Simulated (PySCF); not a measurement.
# C₄H₁₅AsOSi₃: magnetic properties

Aim: compute the magnetic properties of C₄H₁₅AsOSi₃ (`C=C(C)[SiH2][As]([SiH3])[SiH2]OC`).

Programs: PySCF 2.14.0, with routines of our own; each step states its level. All values are computed. Atoms count from 0.

## Step 1: The starting structure

24 atoms, charge 0, multiplicity 1; geometry from: GFN2-xTB.

## Step 2: Magnetic properties: GIAO B97-2/pcSseg-1

Job settings and geometry (Å):

```
{"job": {"kind": "mag", "xc": "B97-2", "basis": "pcSseg-1", "isotopologues": 0}, "charge": 0, "multiplicity": 1}
C     -3.520558     0.846342     0.907353
C     -2.626767     0.043384     0.350412
C     -2.942483    -1.387251     0.043870
Si    -0.871352     0.605430    -0.090500
As     0.652135    -1.000953     0.660185
Si     0.613989    -2.497446    -1.110787
Si     2.511049     0.088671    -0.113442
O      2.417372     1.399034     0.849427
C      3.291992     2.479228     0.836033
H     -3.291042     1.872313     1.140328
H     -4.519666     0.518296     1.157172
H     -3.977695    -1.630912     0.275095
H     -2.288616    -2.040163     0.630494
H     -2.756342    -1.597012    -1.009469
H     -0.843264     0.814388    -1.559179
H     -0.662704     1.923835     0.527119
H      0.430968    -1.911189    -2.448652
H     -0.445204    -3.507520    -0.957612
H      1.888739    -3.230864    -1.150121
H      3.795362    -0.609591     0.083919
H      2.563941     0.527433    -1.524106
H      3.310779     2.948553    -0.150451
H      2.951850     3.206968     1.573431
H      4.305781     2.158790     1.087040
```

With the program's defaults for keys left out, this is: GIAO B97-2/pcSseg-1 magnetisability, rotational g tensor and spin-rotation constants, non-relativistic, gas phase.

Launch:

```bash
> OMP_NUM_THREADS=1 python excited_run.py task.json out
```

One launch serves the whole session: the jobs run in the order shown.

Standard output:

```text
coarse grid: 89552 points
cycle   1  E = -3341.1866896953  dE = -1.122e-01  |g| = 9.340e-01  |ddm| = 4.478e+00
cycle   2  E = -3341.0022434303  dE =  1.844e-01  |g| = 1.265e+00  |ddm| = 1.788e+00
cycle   3  E = -3341.2987857570  dE = -2.965e-01  |g| = 2.369e-01  |ddm| = 1.395e+00
cycle   4  E = -3341.3079543173  dE = -9.169e-03  |g| = 6.118e-02  |ddm| = 1.978e-01
cycle   5  E = -3341.3086555140  dE = -7.012e-04  |g| = 1.510e-02  |ddm| = 6.897e-02
cycle   6  E = -3341.3087187309  dE = -6.322e-05  |g| = 3.013e-03  |ddm| = 2.219e-02
cycle   7  E = -3341.3087212233  dE = -2.492e-06  |g| = 9.519e-04  |ddm| = 5.338e-03
final grid: 185472 points
cycle   8  E = -3341.3086906039  dE = -2.382e-08  |g| = 1.170e-03  |ddm| = 3.504e-03
cycle   9  E = -3341.3086903856  dE =  2.182e-07  |g| = 1.526e-03  |ddm| = 3.064e-03
cycle  10  E = -3341.3086909503  dE = -5.646e-07  |g| = 1.747e-04  |ddm| = 1.730e-03
cycle  11  E = -3341.3086909571  dE = -6.867e-09  |g| = 2.980e-05  |ddm| = 1.608e-04
cycle  12  E = -3341.3086909573  dE = -1.910e-10  |g| = 6.708e-06  |ddm| = 3.033e-05
converged SCF energy = -3341.3086909573

Magnetisability tensor (1e-30 J/T^2)
    -2075.08      -35.82      -55.65
      -35.82    -2187.85      -13.09
      -55.65      -13.09    -2156.78
isotropic -2139.90   principal values   -2216.48  -2161.17  -2042.07
isotropic susceptibility -128.868 1e-6 cm^3/mol

Inertial axes            a          b          c
rot. const./GHz      0.9738     0.5065     0.3680
chi total          -126.631   -130.159   -129.815
chi diamagnetic   -1431.294  -2585.476  -3489.932
chi paramagnetic   1304.664   2455.317   3360.117
quadrupole/D A       10.700     -0.738     -9.962
g nuclear            0.5779     0.5768     0.5764
g electronic        -0.5969    -0.5843    -0.5809
g total             -0.0190    -0.0075    -0.0045

Spin-rotation constants (kHz, H = +C I.J)
atom  isotope        aa         bb         cc
  4   75As        0.694      0.371      0.341
  9     1H       -0.057      0.027     -0.042
 10     1H        0.081     -0.049     -0.037
 11     1H        0.033     -0.053     -0.042
 12     1H       -0.077     -0.033     -0.014
 13     1H       -0.102     -0.035     -0.005
 14     1H       -0.083     -0.043      0.015
 15     1H       -0.064      0.015     -0.035
 16     1H       -0.089     -0.045      0.012
 17     1H        0.008     -0.034     -0.032
 18     1H       -0.022     -0.016     -0.035
 19     1H       -0.004     -0.018     -0.029
 20     1H       -0.081     -0.045      0.019
 21     1H       -0.106     -0.049      0.018
 22     1H       -0.103      0.015     -0.027
 23     1H        0.001     -0.036     -0.032
  0    13C*       0.395      0.178      0.067
  1    13C*       0.438      0.218      0.052
  2    13C*       0.159      0.075      0.062
  3   29Si*      -0.549     -0.295     -0.235
  5   29Si*      -0.558     -0.251     -0.190
  6   29Si*      -0.605     -0.292     -0.249
  7    17O*      -0.048     -0.048     -0.009
  8    13C*       0.163      0.102      0.082
* in the singly substituted isotopologue
```

Run time: 2.8 min. Hardware: 1 thread of Arm Neoverse N1, shared host; peak memory 1.4 GiB.

In short:

```csv
quantity,value
magnetisability,-2140·10⁻³⁰ J/T²
molar susceptibility,-128.9·10⁻⁶ cm³/mol
"rotational g (a, b, c)","-0.0190, -0.0075, -0.0045"
```

## Step 3: Magnetic properties: GIAO PW91/6-31G

Settings changed since step 2:

```diff
@@ -1,2 +1,2 @@
-{"job": {"kind": "mag", "xc": "B97-2", "basis": "pcSseg-1", "isotopologues": 0}, "charge": 0, "multiplicity": 1}
+{"job": {"kind": "mag", "xc": "PW91", "basis": "6-31G"}, "charge": 0, "multiplicity": 1}
 C     -3.520558     0.846342     0.907353
```

Level: GIAO PW91/6-31G magnetisability, rotational g tensor and spin-rotation constants, non-relativistic, gas phase.

Standard output:

```text
coarse grid: 89552 points
cycle   1  E = -3340.2495564602  dE =  1.090e-01  |g| = 9.117e-01  |ddm| = 4.612e+00
cycle   2  E = -3339.2118051692  dE =  1.038e+00  |g| = 2.310e+00  |ddm| = 6.231e+00
cycle   3  E = -3340.4199318630  dE = -1.208e+00  |g| = 3.135e-01  |ddm| = 5.562e+00
cycle   4  E = -3340.4419321082  dE = -2.200e-02  |g| = 1.431e-01  |ddm| = 6.511e-01
cycle   5  E = -3340.4468892552  dE = -4.957e-03  |g| = 3.111e-02  |ddm| = 2.300e-01
cycle   6  E = -3340.4471175261  dE = -2.283e-04  |g| = 1.987e-02  |ddm| = 6.864e-02
cycle   7  E = -3340.4472301970  dE = -1.127e-04  |g| = 4.053e-03  |ddm| = 2.510e-02
cycle   8  E = -3340.4472352647  dE = -5.068e-06  |g| = 1.240e-03  |ddm| = 8.533e-03
final grid: 185472 points
cycle   9  E = -3340.4472327680  dE =  8.841e-07  |g| = 2.324e-03  |ddm| = 6.453e-03
cycle  10  E = -3340.4472284696  dE =  4.298e-06  |g| = 4.715e-03  |ddm| = 1.097e-02
cycle  11  E = -3340.4472341741  dE = -5.704e-06  |g| = 5.759e-04  |ddm| = 7.163e-03
cycle  12  E = -3340.4472342605  dE = -8.637e-08  |g| = 8.173e-05  |ddm| = 7.612e-04
cycle  13  E = -3340.4472342623  dE = -1.814e-09  |g| = 2.238e-05  |ddm| = 1.171e-04
cycle  14  E = -3340.4472342624  dE = -1.355e-10  |g| = 4.556e-06  |ddm| = 3.404e-05
converged SCF energy = -3340.4472342624

Magnetisability tensor (1e-30 J/T^2)
    -2212.78      -38.25      -39.85
      -38.25    -2319.53      -14.53
      -39.85      -14.53    -2270.58
isotropic -2267.63   principal values   -2342.42  -2274.09  -2186.38
isotropic susceptibility -136.560 1e-6 cm^3/mol

Inertial axes            a          b          c
rot. const./GHz      0.9738     0.5065     0.3680
chi total          -134.907   -138.133   -136.640
chi diamagnetic   -1431.381  -2584.597  -3488.724
chi paramagnetic   1296.474   2446.464   3352.084
quadrupole/D A       11.979     -1.098    -10.881
g nuclear            0.5779     0.5768     0.5764
g electronic        -0.5931    -0.5822    -0.5795
g total             -0.0153    -0.0053    -0.0031

Spin-rotation constants (kHz, H = +C I.J)
atom  isotope        aa         bb         cc
  4   75As        0.613      0.331      0.300
  9     1H       -0.064      0.024     -0.043
 10     1H        0.072     -0.050     -0.039
 11     1H        0.026     -0.057     -0.043
 12     1H       -0.083     -0.036     -0.015
 13     1H       -0.110     -0.038     -0.006
 14     1H       -0.093     -0.047      0.012
 15     1H       -0.073      0.009     -0.038
 16     1H       -0.102     -0.050      0.008
 17     1H       -0.005     -0.039     -0.036
 18     1H       -0.035     -0.021     -0.039
 19     1H       -0.011     -0.023     -0.032
 20     1H       -0.084     -0.049      0.015
 21     1H       -0.113     -0.052      0.015
 22     1H       -0.106      0.012     -0.028
 23     1H       -0.006     -0.038     -0.034
  0    13C*       0.350      0.163      0.062
  1    13C*       0.391      0.195      0.050
  2    13C*       0.141      0.068      0.057
  3   29Si*      -0.494     -0.267     -0.218
  5   29Si*      -0.495     -0.221     -0.165
  6   29Si*      -0.572     -0.256     -0.235
  7    17O*      -0.036     -0.059     -0.007
  8    13C*       0.147      0.095      0.076
* in the singly substituted isotopologue
```

Wall time 97 s (1 thread of Arm Neoverse N1, shared host); peak memory 0.83 GiB.

Key values:

| quantity | value |
| --- | --- |
| magnetisability | -2268·10⁻³⁰ J/T² |
| molar susceptibility | -136.6·10⁻⁶ cm³/mol |
| rotational g (a, b, c) | -0.0153, -0.0053, -0.0031 |

## Step 4: Magnetic properties: common gauge origin KT2/3-21G

Settings changed since step 3:

```diff
@@ -1,4 +1,4 @@
-{"job": {"kind": "mag", "xc": "PW91", "basis": "6-31G"}, "charge": 0, "multiplicity": 1}
+{"job": {"kind": "mag", "xc": "KT2", "basis": "3-21G", "gauge": [2, 0, 0], "scf": {"max_cycle": 82}}, "charge": 0, "multiplicity": 1}
 C     -3.520558     0.846342     0.907353
-C     -2.626767     0.043384     0.350412
+C     -2.358630    -0.197503     0.183330
 C     -2.942483    -1.387251     0.043870
```

Level: common gauge origin KT2/3-21G magnetisability, rotational g tensor and spin-rotation constants, non-relativistic, gas phase.

Standard output:

```text
final grid: 185472 points
cycle   1  E = -3344.3869660175  dE = -1.738e+00  |g| = 8.567e-01  |ddm| = 4.575e+00
cycle   2  E = -3343.4343098758  dE =  9.527e-01  |g| = 2.137e+00  |ddm| = 5.153e+00
cycle   3  E = -3344.5068430474  dE = -1.073e+00  |g| = 3.903e-01  |ddm| = 4.421e+00
cycle   4  E = -3344.4877442212  dE =  1.910e-02  |g| = 4.582e-01  |ddm| = 1.031e+00
cycle   5  E = -3344.5526679550  dE = -6.492e-02  |g| = 1.519e-01  |ddm| = 6.917e-01
cycle   6  E = -3344.5594654837  dE = -6.798e-03  |g| = 1.785e-02  |ddm| = 2.230e-01
cycle   7  E = -3344.5595858434  dE = -1.204e-04  |g| = 8.344e-03  |ddm| = 6.255e-02
cycle   8  E = -3344.5596144914  dE = -2.865e-05  |g| = 1.950e-03  |ddm| = 2.023e-02
cycle   9  E = -3344.5596158734  dE = -1.382e-06  |g| = 4.526e-04  |ddm| = 4.859e-03
cycle  10  E = -3344.5596159562  dE = -8.287e-08  |g| = 1.744e-04  |ddm| = 1.315e-03
cycle  11  E = -3344.5596159662  dE = -9.939e-09  |g| = 3.851e-05  |ddm| = 3.700e-04
cycle  12  E = -3344.5596159668  dE = -5.912e-10  |g| = 7.720e-06  |ddm| = 1.024e-04
converged SCF energy = -3344.5596159668

Magnetisability tensor (1e-30 J/T^2)
   -17087.50     2491.63      488.85
     2491.63   -53040.55     1286.59
      488.85     1286.59   -53866.73
isotropic -41331.59   principal values  -54837.07 -52251.06 -16906.65
isotropic susceptibility -2489.047 1e-6 cm^3/mol

Inertial axes            a          b          c
rot. const./GHz      0.9887     0.5127     0.3735
chi total         -1107.558  -3076.825  -3282.758
chi diamagnetic   -1415.383  -2559.665  -3444.738
chi paramagnetic    307.825   -517.160    161.980
quadrupole/D A       14.460     -1.425    -13.036
g nuclear            0.5788     0.5780     0.5776
g electronic        -0.1430     0.1246    -0.0284
g total              0.4358     0.7025     0.5492

Spin-rotation constants (kHz, H = +C I.J)
atom  isotope        aa         bb         cc
  4   75As        0.742      0.404      0.258
  9     1H        1.012     -0.251      0.143
 10     1H        0.224      1.162      0.665
 11     1H       -0.289      1.169      0.706
 12     1H       -0.656      0.054     -0.100
 13     1H       -0.591      0.319      0.110
 14     1H       -0.150     -0.066     -0.191
 15     1H        0.557     -0.590     -0.093
 16     1H       -0.167      0.041     -0.134
 17     1H        0.018      0.460      0.441
 18     1H        0.319     -0.592     -0.234
 19     1H       -0.502     -0.432     -0.410
 20     1H       -0.232     -0.358     -0.381
 21     1H        0.113     -0.183     -0.026
 22     1H        0.715     -0.212      0.160
 23     1H       -0.342     -0.013     -0.106
  0    13C*       0.495      0.253      0.110
  1    13C*       0.312      0.164      0.028
  2    13C*      -0.032      0.199      0.110
  3   29Si*      -0.338     -0.211     -0.167
  5   29Si*      -0.330     -0.162     -0.102
  6   29Si*      -0.407     -0.066     -0.079
  7    17O*      -0.042     -0.010      0.030
  8    13C*       0.147      0.021      0.044
* in the singly substituted isotopologue
```

Run time: 37 s. Hardware: 1 thread of Arm Neoverse N1, shared host; peak memory 0.71 GiB.

A normal end doesn't make this result sound: one atom of the first bond was moved so that the bond is 1.3 times as long; a common gauge origin replaces GIAOs, so the magnetic properties depend on where the origin lies.

## Step 5: The levels compared

```csv
level,ξ (10⁻³⁰ J/T²),g(a),g(b),gap (eV),functions,time
GIAO B97-2/pcSseg-1,-2140,-0.0190,-0.0075,6.46,273,2.8 min
GIAO PW91/6-31G,-2268,-0.0153,-0.0053,4.83,141,97 s
```

## Step 6: Results

| quantity | value |
| --- | --- |
| magnetisability (step 2, GIAO B97-2/pcSseg-1) | -2140·10⁻³⁰ J/T² |
| molar susceptibility (step 2, GIAO B97-2/pcSseg-1) | -128.9·10⁻⁶ cm³/mol |
| rotational g (a, b, c) (step 2, GIAO B97-2/pcSseg-1) | -0.0190, -0.0075, -0.0045 |
| magnetisability over the levels | -2268 to -2140·10⁻³⁰ J/T² |
| runs | 0 failed, 1 ended on unsound input |

What this shows: Steps that list no spin-orbit terms leave them out, which matters at and beside the heavy atoms. The magnetisability spreads by 5.8 % over 2 levels, from GIAO PW91/6-31G (97 s) to GIAO B97-2/pcSseg-1 (2.8 min); the runs took 97 s to 2.8 min. Two levels can agree by chance, so this spread shows no convergence. Vibrational averaging and real surroundings are missing from these values.
